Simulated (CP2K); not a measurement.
**PM3 run of GeH2Cl2 (GeCl2H2)**

What is the vertical singlet–triplet gap of GeH2Cl2 (GeCl2H2) at PM3? 

The results are computed with CP2K 2026.2.

5 further runs of the same task are left out: 5 set aside as unsound or not needed.

### Step 1. The system as given

GeH2Cl2: 5 atoms, total charge 0, spin state singlet. SMILES: `[H][Ge]([H])([Cl])[Cl]`. The shape comes from GFN2-xTB, which is rough for such elements, and wasn't checked as a minimum.

Bond lengths: Ge1–Cl2 2.097 Å, Ge1–Cl3 2.098 Å, Ge1–H4 1.513 Å, Ge1–H5 1.513 Å. Angles: Cl2–Ge1–Cl3 108.2°, Cl2–Ge1–H4 109.3°, Cl2–Ge1–H5 109.4°, Cl3–Ge1–H4 109.5°, Cl3–Ge1–H5 109.4°, H4–Ge1–H5 111.0°.

### Step 2. A single-point energy at PM3

Contents of molecule.inp:

```
&GLOBAL
 PROJECT molecule
 RUN_TYPE ENERGY
 PRINT_LEVEL MEDIUM
&END GLOBAL

&FORCE_EVAL
 METHOD Quickstep
 &DFT
  &QS
   METHOD PM3
   EPS_DEFAULT 1.0E-10
   &SE
    &COULOMB
     CUTOFF [angstrom] 50
     RC_RANGE [angstrom] 0
    &END COULOMB
    &EXCHANGE
     CUTOFF [angstrom] 50
     RC_RANGE [angstrom] 0
    &END EXCHANGE
   &END SE
  &END QS
  &POISSON
   PERIODIC NONE
   POISSON_SOLVER ANALYTIC
  &END POISSON
  &SCF
   SCF_GUESS ATOMIC
   EPS_SCF 1.0E-06
   MAX_SCF 100
   ADDED_MOS 4
   &DIAGONALIZATION
    ALGORITHM STANDARD
   &END DIAGONALIZATION
   &MIXING
    METHOD DIRECT_P_MIXING
    ALPHA 0.4
   &END MIXING
  &END SCF
  &PRINT
   &MOMENTS
    PERIODIC F
    REFERENCE COM
    MAX_MOMENT 1
   &END MOMENTS
   &MO ON
    ENERGIES T
    OCCUPATION_NUMBERS T
    NDIGITS 6
    &EACH
     QS_SCF 0
    &END EACH
    ADD_LAST NUMERIC
   &END MO
   &HIRSHFELD OFF
   &END HIRSHFELD
  &END PRINT
 &END DFT
 &SUBSYS
  &CELL
   ABC 18.7 18.5 18.8
   PERIODIC NONE
  &END CELL
  &COORD
   UNIT bohr
   Ge    -0.2296584     0.0004913    -0.1617606
   Cl    -0.1693195    -0.0377000     3.7999747
   Cl     3.5158355     0.0260026    -1.4600969
   H     -1.5669798     2.3619120    -1.0641237
   H     -1.5498778    -2.3507059    -1.1140124
  &END COORD
  &TOPOLOGY
   &CENTER_COORDINATES
   &END CENTER_COORDINATES
  &END TOPOLOGY
 &END SUBSYS
&END FORCE_EVAL
```

Launch:

```
$ OMP_NUM_THREADS=1 cp2k.psmp -i molecule.inp -o molecule.out
```

The program printed:

```text
CP2K| version string:                                       CP2K version 2026.2
[...]
 GLOBAL| Method name                                                        CP2K
[...]
 GLOBAL| Run type                                                         ENERGY
[...]
                             - Atoms:                                          5
[...]
                             - Spherical basis functions:                     14
[...]
 Number of electrons:                                                         20
[...]
     1 P_Mix/Diag. 0.40E+00    0.0     0.67730391       -25.2424028808 -2.52E+01
[...]
    18 DIIS/Diag.  0.17E-06    0.0     0.00000035       -27.6870089982 -4.30E-12
  *** SCF run converged in    18 steps ***
  Core-core repulsion energy [eV]:                            686.10321604591502
  Core Hamiltonian energy [eV]:                             -1128.52254567216619
  Two-electron integral energy [eV]:                         -621.96500012943886
  Electronic energy [eV]:                                   -1439.50504573688568
  Total energy [eV]:                                         -753.40182969097066
  Atomic reference energy [eV]:                               751.46618894666938
  Heat of formation [kcal/mol]:                               -44.63693950590619
[...]
 SE_DIPOLE| Moment [Debye]          1.98078136      -0.00651394       1.38760060
 SE_DIPOLE| Derivative [a.u.]       0.00000000       0.00000000       0.00000000
 ENERGY| Total FORCE_EVAL ( QS ) energy [hartree]            -27.687008998237566
[...]
```

It took 0.86 s on 1 thread of AMD EPYC 9R45 (Zen 5), shared host; peak memory 0.19 GiB.

### Step 3. The triplet

Contents of mol.inp:

```
&GLOBAL
    PROJECT mol
    RUN_TYPE ENERGY
    PRINT_LEVEL MEDIUM
&END GLOBAL

&FORCE_EVAL
    METHOD QUICKSTEP
    &DFT
        MULTIPLICITY 3
        UNRESTRICTED_KOHN_SHAM T
        &QS
            METHOD PM3
            EPS_DEFAULT 1.0E-10
            &SE
                &COULOMB
                    CUTOFF [angstrom] 50
                    RC_RANGE [angstrom] 0
                &END COULOMB
                &EXCHANGE
                    CUTOFF [angstrom] 50
                    RC_RANGE [angstrom] 0
                &END EXCHANGE
            &END SE
        &END QS
        &POISSON
            PERIODIC NONE
            POISSON_SOLVER ANALYTIC
        &END POISSON
        &SCF
            SCF_GUESS ATOMIC
            EPS_SCF 1.0E-06
            MAX_SCF 80
            ADDED_MOS 2
            &DIAGONALIZATION
                ALGORITHM STANDARD
            &END DIAGONALIZATION
            &MIXING
                METHOD DIRECT_P_MIXING
                ALPHA 0.4
            &END MIXING
        &END SCF
        &PRINT
            &MOMENTS
                PERIODIC F
                REFERENCE COM
                MAX_MOMENT 1
            &END MOMENTS
            &MO ON
                ENERGIES T
                OCCUPATION_NUMBERS T
                NDIGITS 6
                &EACH
                    QS_SCF 0
                &END EACH
                ADD_LAST NUMERIC
            &END MO
            &HIRSHFELD OFF
            &END HIRSHFELD
        &END PRINT
    &END DFT
    &SUBSYS
        &CELL
            ABC 18.7 18.5 18.8
            PERIODIC NONE
        &END CELL
        &COORD
            UNIT bohr
            Ge    -0.2296584     0.0004913    -0.1617606
            Cl    -0.1693195    -0.0377000     3.7999747
            Cl     3.5158355     0.0260026    -1.4600969
            H     -1.5669798     2.3619120    -1.0641237
            H     -1.5498778    -2.3507059    -1.1140124
        &END COORD
        &TOPOLOGY
            &CENTER_COORDINATES
            &END CENTER_COORDINATES
        &END TOPOLOGY
    &END SUBSYS
&END FORCE_EVAL
```

Launch:

```
$ OMP_NUM_THREADS=1 cp2k.psmp -i mol.inp -o mol.out
```

The program printed:

```text
CP2K| version string:                                       CP2K version 2026.2
[...]
 GLOBAL| Method name                                                        CP2K
[...]
 GLOBAL| Run type                                                         ENERGY
[...]
                             - Atoms:                                          5
[...]
                             - Spherical basis functions:                     14
[...]
 Number of electrons:                                                         11
[...]
     1 P_Mix/Diag. 0.40E+00    0.0     0.36137578       -25.2424028808 -2.52E+01
[...]
    26 DIIS/Diag.  0.20E-05    0.0     0.00000082       -27.5602985875  1.19E-12
  *** SCF run converged in    26 steps ***
  Core-core repulsion energy [eV]:                            686.10321604591502
  Core Hamiltonian energy [eV]:                             -1120.51593980945268
  Two-electron integral energy [eV]:                         -631.08228060440524
  Electronic energy [eV]:                                   -1436.05708011165530
  Total energy [eV]:                                         -749.95386406574039
  Atomic reference energy [eV]:                               751.46618894666938
  Heat of formation [kcal/mol]:                                34.87504301717883
[...]
 SE_DIPOLE| Moment [Debye]          0.71414013      -0.00323369       0.49569729
 SE_DIPOLE| Derivative [a.u.]       0.00000000       0.00000000       0.00000000
 ENERGY| Total FORCE_EVAL ( QS ) energy [hartree]            -27.560298587498956
[...]
```

It took 0.88 s on 1 thread of AMD EPYC 9R45 (Zen 5), shared host; peak memory 0.19 GiB.

### Step 4. Results

At PM3:

```
                                        quantity           value
                           singlet: total energy    -27.68701 Eh
                          singlet: dipole moment          2.42 D
                            singlet: HOMO energy       -10.60 eV
                            singlet: LUMO energy        -1.27 eV
                          singlet: HOMO–LUMO gap         9.34 eV
                      singlet: heat of formation  -44.6 kcal/mol
                           triplet: total energy    -27.56030 Eh
                          triplet: dipole moment          0.87 D
     triplet: HOMO energy (highest over α and β)        -7.45 eV
      triplet: LUMO energy (lowest over α and β)        -5.03 eV
                      triplet: heat of formation   34.9 kcal/mol
vertical energy of the triplet above the singlet        3.448 eV
```

In words: At this shape the triplet lies 3.45 eV (80 kcal/mol) above the singlet.
